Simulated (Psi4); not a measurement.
# SnO (tin(ii) oxide) at CCD/def2-TZVPP (density fitting, core potential, density fitting for correlation)

What is the energy change on altering one bond length of SnO (tin(ii) oxide) at CCD/def2-TZVPP (density fitting, core potential, density fitting for correlation)? 

Program for the calculation: Psi4 1.11.

1 further run of the same task is left out (it didn't finish).

**1. Starting point**

SnO has 2 atoms, charge 0, and is taken as a singlet. As SMILES, `[O]=[Sn]`. The shape comes from GFN2-xTB, which is rough for such elements, and wasn't checked as a minimum.

Bond lengths: O1–Sn2 1.804 Å.

**2. The energy at CCD/def2-TZVPP (density fitting, core potential, density fitting for correlation)**

Contents of osn.xyz:

```xyz
2
OSn
O      0.000000     0.000000     0.000000
Sn     0.000000     0.000000     1.803580
```

Contents of calc.py:

```python
import psi4

psi4.set_memory('1600 MB')
psi4.set_num_threads(1)
psi4.core.set_output_file('output.dat', False)

with open('osn.xyz') as f:
    atoms = ''.join(f.readlines()[2:])
geom = psi4.geometry('0 1\n' + atoms + '')

options = {'basis': 'def2-TZVPP', 'num_frozen_docc': 5, 'cc_type': 'df', 'scf_type': 'df'}
psi4.set_options(options)

e = psi4.energy('ccd')
print(f'total energy {e:.8f} hartree = {e * 27.211386:.5f} eV')
```

Started as:

```sh
python calc.py
```

output.dat:

```text
For method 'CCD', SCF Algorithm Type (re)set to DISK_DF.

   => Loading Basis Set <=

    Name: DEF2-TZVPP
    Role: ORBITAL
    Keyword: BASIS

    !!!  WARNING: ECP capability is in beta. Please check occupations closely.  !!!

         ---------------------------------------------------------
                                   SCF
                              RHF Reference
                        1 Threads,   1525 MiB Core
         ---------------------------------------------------------

  ==> Geometry <==

    Molecular point group: c2v
    Full point group: C_inf_v

    Geometry (in Angstrom), charge = 0, multiplicity = 1:

       Center              X                  Y                   Z               Mass
    ------------   -----------------  -----------------  -----------------  -----------------
         O            0.000000000000     0.000000000000    -1.591300969321    15.994914619570
         SN           0.000000000000     0.000000000000     0.212279030679   119.902201630000

  Running in c2v symmetry.

  Rotational constants: A = ************  B =      0.36722  C =      0.36722 [cm^-1]
  Rotational constants: A = ************  B =  11008.99147  C =  11008.99147 [MHz]
  Nuclear repulsion =   51.639067342685109

  Charge       = 0
  Multiplicity = 1
  Electrons    = 30
  Nalpha       = 15
  Nbeta        = 15

  ==> Algorithm <==

  SCF Algorithm Type is DISK_DF.
  DIIS enabled.
  MOM disabled.
  Fractional occupation disabled.
  Guess Type is SAD.
  Energy threshold   = 1.00e-08
  Density threshold  = 1.00e-08
  Integral threshold = 1.00e-12

  ==> Primary Basis <==

  Basis Set: DEF2-TZVPP
    Blend: DEF2-TZVPP
    Number of shells: 27
    Number of basis functions: 81
    Number of Cartesian functions: 95
    Spherical Harmonics?: true
    Max angular momentum: 3

  Core potential: DEF2-TZVPP
    Number of shells: 4
    Number of ECP primitives: 18
    Number of ECP core electrons: 28
    Max angular momentum: 3

   => Loading Basis Set <=

    Name: (DEF2-TZVPP AUX)
    Role: JKFIT
    Keyword: DF_BASIS_SCF

  ==> Integral Setup <==

  ==> DiskDFJK: Density-Fitted J/K Matrices <==

    J tasked:                  Yes
    K tasked:                  Yes
    wK tasked:                  No
    Integrals threads:           1
    Memory [MiB]:             1144
    Algorithm:                Core
    Integral Cache:           SAVE
    Schwarz Cutoff:          1E-12
    Fitting Condition:       1E-10

   => Auxiliary Basis Set <=

  Basis Set: (DEF2-TZVPP AUX)
    Blend: DEF2-UNIVERSAL-JKFIT
    Number of shells: 71
    Number of basis functions: 295
    Number of Cartesian functions: 402
    Spherical Harmonics?: true
    Max angular momentum: 5

  Minimum eigenvalue in the overlap matrix is 3.6124332447E-03.
  Reciprocal condition number of the overlap matrix is 8.4793575173E-04.
    Using symmetric orthogonalization.

  ==> Pre-Iterations <==

  SCF Guess: Superposition of Atomic Densities via on-the-fly atomic UHF (no occupation information).

 WARNING: Atomic UHF is not converging! Try casting from a smaller basis or call Rob at CCMST.
   -------------------------
    Irrep   Nso     Nmo
   -------------------------
     A1        35      35
     A2         8       8
     B1        19      19
     B2        19      19
   -------------------------
    Total      81      81
   -------------------------

  ==> Iterations <==

                           Total Energy        Delta E     RMS |[F,P]|

   @DF-RHF iter SAD:  -286.15270974855184   -2.86153e+02   0.00000e+00
   @DF-RHF iter   1:  -287.90377494775385   -1.75107e+00   1.87581e-02 DIIS/ADIIS
   @DF-RHF iter   2:  -287.24115797743173    6.62617e-01   3.24950e-02 DIIS/ADIIS
   @DF-RHF iter   3:  -288.21448887215593   -9.73331e-01   2.42196e-03 DIIS/ADIIS
   @DF-RHF iter   4:  -288.21848062880730   -3.99176e-03   7.76674e-04 DIIS/ADIIS
   @DF-RHF iter   5:  -288.21906526074417   -5.84632e-04   2.52584e-04 DIIS/ADIIS
   @DF-RHF iter   6:  -288.21916048857355   -9.52278e-05   4.62661e-05 DIIS
   @DF-RHF iter   7:  -288.21916674068848   -6.25211e-06   2.03682e-05 DIIS
   @DF-RHF iter   8:  -288.21916779830173   -1.05761e-06   8.89815e-06 DIIS
   @DF-RHF iter   9:  -288.21916814369615   -3.45394e-07   3.24891e-06 DIIS
   @DF-RHF iter  10:  -288.21916821102263   -6.73265e-08   7.92178e-07 DIIS
   @DF-RHF iter  11:  -288.21916821511098   -4.08835e-09   4.17955e-07 DIIS
   @DF-RHF iter  12:  -288.21916821674353   -1.63254e-09   2.06992e-07 DIIS
   @DF-RHF iter  13:  -288.21916821724386   -5.00336e-10   2.65311e-08 DIIS
   @DF-RHF iter  14:  -288.21916821724926   -5.40012e-12   8.12727e-09 DIIS
  Energy and wave function converged.

  ==> Post-Iterations <==

    Orbital Energies [Eh]
    ---------------------

    Doubly Occupied:

       1A1   -20.495821     2A1    -5.878675     1B1    -4.070341
       1B2    -4.070340     3A1    -4.056765     4A1    -1.357680
       1A2    -1.340190     5A1    -1.340190     2B1    -1.327127
       2B2    -1.327127     6A1    -1.144306     7A1    -0.554690
       3B1    -0.404839     3B2    -0.404839     8A1    -0.382752

    Virtual:

       4B1     0.011306     4B2     0.011306     9A1     0.091695
       5B1     0.181914     5B2     0.181914    10A1     0.226076
       2A2     0.280357    11A1     0.280357    12A1     0.319458
       6B1     0.356509     6B2     0.356509    13A1     0.419968
      14A1     0.692997     7B1     0.761921     7B2     0.761921
       8B1     0.875456     8B2     0.875456     9B1     0.896403
       9B2     0.896403    15A1     0.905169     3A2     0.905169
      16A1     0.910346    17A1     1.010430    10B1     1.036494
      10B2     1.036494    18A1     1.156275     4A2     1.323949
      19A1     1.323949    11B1     1.325619    11B2     1.325619
      20A1     1.621477    21A1     1.885862     5A2     1.885862
      12B1     2.259058    12B2     2.259058    22A1     2.337119
      13B1     2.535289    13B2     2.535289     6A2     2.575123
      23A1     2.575123    14B1     2.624966    14B2     2.624966
      24A1     2.720165    15B1     3.134591    15B2     3.134591
      25A1     3.286368    26A1     3.565458    27A1     4.050966
      16B2     5.663323    16B1     5.663323    28A1     5.669632
       7A2     5.669632    17B2     5.717332    17B1     5.717332
      29A1     5.812335    30A1     6.847584     8A2     6.847584
      18B2     7.063039    18B1     7.063039    31A1     7.431149
      32A1    36.755467    19B1    37.369068    19B2    37.369068
      33A1    37.723584    34A1    44.972197    35A1   114.011585

    Final Occupation by Irrep:
             A1    A2    B1    B2
    DOCC [     8,    1,    3,    3 ]
    NA   [     8,    1,    3,    3 ]
    NB   [     8,    1,    3,    3 ]

  @DF-RHF Final Energy:  -288.21916821724926

   => Energetics <=

    Nuclear Repulsion Energy =             51.6390673426851095
    One-Electron Energy =                -583.4051074069271863
    Two-Electron Energy =                 243.5468718469928717
    Total Energy =                       -288.2191682172492619

Computation Completed

Properties will be evaluated at   0.000000,   0.000000,   0.000000 [a0]

Properties computed using the SCF density matrix

 Multipole Moments:

 ------------------------------------------------------------------------------------
     Multipole            Electronic (a.u.)      Nuclear  (a.u.)        Total (a.u.)
 ------------------------------------------------------------------------------------

 L = 1.  Multiply by 2.5417464519 to convert [e a0] to [Debye]
 Dipole X            :          0.0000000            0.0000000            0.0000000
 Dipole Y            :          0.0000000            0.0000000            0.0000000
 Dipole Z            :         17.2504661          -15.2317011            2.0187650
 Magnitude           :                                                    2.0187650

 ------------------------------------------------------------------------------------

	total time  =          2 seconds =       0.03 minutes

  A requested method does not make use of molecular symmetry: further calculations in C1 point group.

  Constructing Basis Sets for DFOCC...

   => Loading Basis Set <=

    Name: (DEF2-TZVPP AUX)
    Role: JKFIT
    Keyword: DF_BASIS_SCF

   => Loading Basis Set <=

    Name: (DEF2-TZVPP AUX)
    Role: RIFIT
    Keyword: DF_BASIS_CC

  Module DFOCC Options:
  ----------------------------------------------------------------------------
  ACTIVE                        => (empty)
  BASIS_RELATIVISTIC            => (empty)
  BENCH                         => (empty)
  CC_DIIS_MAX_VECS              => (empty)
  CC_DIIS_MIN_VECS              => (empty)
  CC_LAMBDA                     => (empty)
  CC_MAXITER                    => (empty)
  CC_TYPE                       => DF              !
  CHOLESKY                      => FALSE           !
  CHOLESKY_TOLERANCE            => (empty)
  CI_TYPE                       => (empty)
  COMPUT_S2                     => (empty)
  CUBEPROP_BASIS_FUNCTIONS      => (empty)
  CUBEPROP_FILEPATH             => (empty)
  CUBEPROP_ISOCONTOUR_THRESHOLD => (empty)
  CUBEPROP_ORBITALS             => (empty)
  CUBEPROP_TASKS                => (empty)
  CUBIC_BASIS_TOLERANCE         => (empty)
  CUBIC_BLOCK_MAX_POINTS        => (empty)
  CUBIC_GRID_OVERAGE            => (empty)
  CUBIC_GRID_SPACING            => (empty)
  CUTOFF                        => (empty)
  DDX                           => (empty)
  DEBUG                         => (empty)
  DERTYPE                       => (empty)
  DF_BASIS_CC                   => (empty)
  DIE_IF_NOT_CONVERGED          => (empty)
  DKH_ORDER                     => (empty)
  DOCC                          => (empty)
  DO_DIIS                       => (empty)
  DO_LEVEL_SHIFT                => (empty)
  DO_SCS                        => FALSE           !
  DO_SOS                        => FALSE           !
  E3_SCALE                      => (empty)
  EKT_IP                        => (empty)
  EXTERNAL_POTENTIAL_SYMMETRY   => (empty)
  E_CONVERGENCE                 => 1e-06           !
  FREEZE_CORE                   => (empty)
  FREEZE_CORE_POLICY            => (empty)
  FROZEN_DOCC                   => (empty)
  FROZEN_UOCC                   => (empty)
  HESS_TYPE                     => (empty)
  INTEGRAL_CUTOFF               => (empty)
  INTEGRAL_PACKAGE              => (empty)
  LEVEL_SHIFT                   => (empty)
  LINEQ_SOLVER                  => (empty)
  LITERAL_CFOUR                 => (empty)
  LS_THC_BASIS_TOLERANCE        => (empty)
  LS_THC_DF                     => (empty)
  LS_THC_PRUNING_SCHEME         => (empty)
  LS_THC_RADIAL_POINTS          => (empty)
  LS_THC_SPHERICAL_POINTS       => (empty)
  LS_THC_S_EPSILON              => (empty)
  LS_THC_WEIGHTS_TOLERANCE      => (empty)
  MAT_NUM_COLUMN_PRINT          => (empty)
  MAX_MOGRAD_CONVERGENCE        => (empty)
  MAX_RADIAL_MOMENT             => (empty)
  MBIS_D_CONVERGENCE            => (empty)
  MBIS_MAXITER                  => (empty)
  MBIS_PRUNING_SCHEME           => (empty)
  MBIS_RADIAL_POINTS            => (empty)
  MBIS_SPHERICAL_POINTS         => (empty)
  MOLDEN_WITH_VIRTUAL           => (empty)
  MOLDEN_WRITE                  => (empty)
  MO_DIIS_NUM_VECS              => (empty)
  MO_MAXITER                    => (empty)
  MO_STEP_MAX                   => (empty)
  MP2_AMP_TYPE                  => (empty)
  MP2_OS_SCALE                  => (empty)
  MP2_SOS_SCALE                 => (empty)
  MP2_SOS_SCALE2                => (empty)
  MP2_SS_SCALE                  => (empty)
  MP2_TYPE                      => (empty)
  MP_TYPE                       => (empty)
  NAT_ORBS                      => FALSE           !
  NUM_FROZEN_DOCC               => 5               !
  NUM_FROZEN_UOCC               => (empty)
  NUM_GPUS                      => (empty)
  OCC_ORBS_PRINT                => (empty)
  OEPROP                        => (empty)
  OO_SCALE                      => (empty)
  OPT_METHOD                    => (empty)
  ORBITAL_OPTIMIZER_PACKAGE     => (empty)
  ORB_OPT                       => FALSE           !
  ORB_RESP_SOLVER               => (empty)
  ORTH_TYPE                     => (empty)
  PARENT_SYMMETRY               => (empty)
  PCG_BETA_TYPE                 => (empty)
  PCG_CONVERGENCE               => (empty)
  PCG_MAXITER                   => (empty)
  PCM                           => (empty)
  PE                            => (empty)
  PPL_TYPE                      => (empty)
  PRINT                         => (empty)
  PRINT_NOONS                   => (empty)
  PROPERTIES                    => (empty)
  PROPERTIES_ORIGIN             => (empty)
  PUREAM                        => (empty)
  QCHF                          => (empty)
  QC_MODULE                     => (empty)
  RAS1                          => (empty)
  RAS2                          => (empty)
  RAS3                          => (empty)
  RAS4                          => (empty)
  READ_SCF_3INDEX               => (empty)
  REGULARIZATION                => (empty)
  REG_PARAM                     => (empty)
  RELATIVISTIC                  => (empty)
  REMP_A                        => (empty)
  RESTRICTED_DOCC               => (empty)
  RESTRICTED_UOCC               => (empty)
  RMS_MOGRAD_CONVERGENCE        => (empty)
  R_CONVERGENCE                 => (empty)
  SCF_TYPE                      => DISK_DF         !
  SCREENING                     => (empty)
  SCS_TYPE                      => (empty)
  SOCC                          => (empty)
  SOS_TYPE                      => (empty)
  TRIPLES_IABC_TYPE             => (empty)
  WFN                           => (empty)
  WFN_TYPE                      => DF-CCD          !
  WRITER_FILE_LABEL             => (empty)
  ZORA_BASIS_TOLERANCE          => (empty)
  ZORA_NR_DEBUG                 => (empty)
  ZORA_PRUNING_SCHEME           => (empty)
  ZORA_RADIAL_POINTS            => (empty)
  ZORA_SPHERICAL_POINTS         => (empty)

	For this residual convergence, default PCG convergence is:     1.00e-07
	For this energy convergence, default residual convergence is:     3.16e-07

 ==============================================================================
 ==============================================================================
 ==============================================================================

                       DF-CCD

 ==============================================================================
 ==============================================================================
 ==============================================================================

	MO spaces...

	 FC   OCC   VIR   FV
	----------------------
	  5   10    66    0

	Number of basis functions in the DF-CC basis: 260

	Total memory requirement for DF+CC int:     23.44 MB
	Memory for high mem Wabef algorithm   :     60.09 MB
	I will use the HIGH_MEM Wabef algorithm!

	Computing DF-MP2 energy ...
	=======================================================================
	Nuclear Repulsion Energy (a.u.)    :    51.63906734268511
	DF-HF Energy (a.u.)                :  -288.21916821724926
	REF Energy (a.u.)                  :  -288.21916821724926
	DF-MP2 Correlation Energy (a.u.)   :    -0.56554172930803
	DF-MP2 Total Energy (a.u.)         :  -288.78470994655731
	=======================================================================

 ==============================================================================
 ================ Performing DF-CCD iterations... =============================
 ==============================================================================

  Iter       E_corr                  DE                 T2 RMS
  ----   ----------------      ----------------       ----------
   1      -0.5101202522          0.0554214771         1.34e-04
   2      -0.5260069552         -0.0158867030         6.34e-05
   3      -0.5292928320         -0.0032858768         1.24e-05
   4      -0.5293351785         -0.0000423465         4.07e-06
   5      -0.5293412258         -0.0000060474         1.19e-06
   6      -0.5293859952         -0.0000447694         3.50e-07
   7      -0.5293906555         -0.0000046603         7.90e-08
   8      -0.5293928021         -0.0000021465         2.31e-08
   9      -0.5293933351         -0.0000005330         5.01e-09

 ==============================================================================
 ===================== DF-CCD ITERATIONS ARE CONVERGED ========================
 ==============================================================================

	=======================================================================
	================ CCD FINAL RESULTS ====================================
	=======================================================================
	Nuclear Repulsion Energy (a.u.)    :    51.63906734268511
	SCF Energy (a.u.)                  :  -288.21916821724926
	REF Energy (a.u.)                  :  -288.21916821724926
	DF-CCD Correlation Energy (a.u.)   :    -0.52939333508084
	DF-CCD Total Energy (a.u.)         :  -288.74856155233010
	=======================================================================

	total time  =          5 seconds =       0.08 minutes
```

On the terminal:

```text
total energy -288.74856155 hartree = -7857.24857 eV
```

Run time: 9.9 s. Hardware: 1 thread of AMD EPYC 7R43 (Zen 3), shared host; peak memory 0.26 GiB.

[end of part 1 of 2]
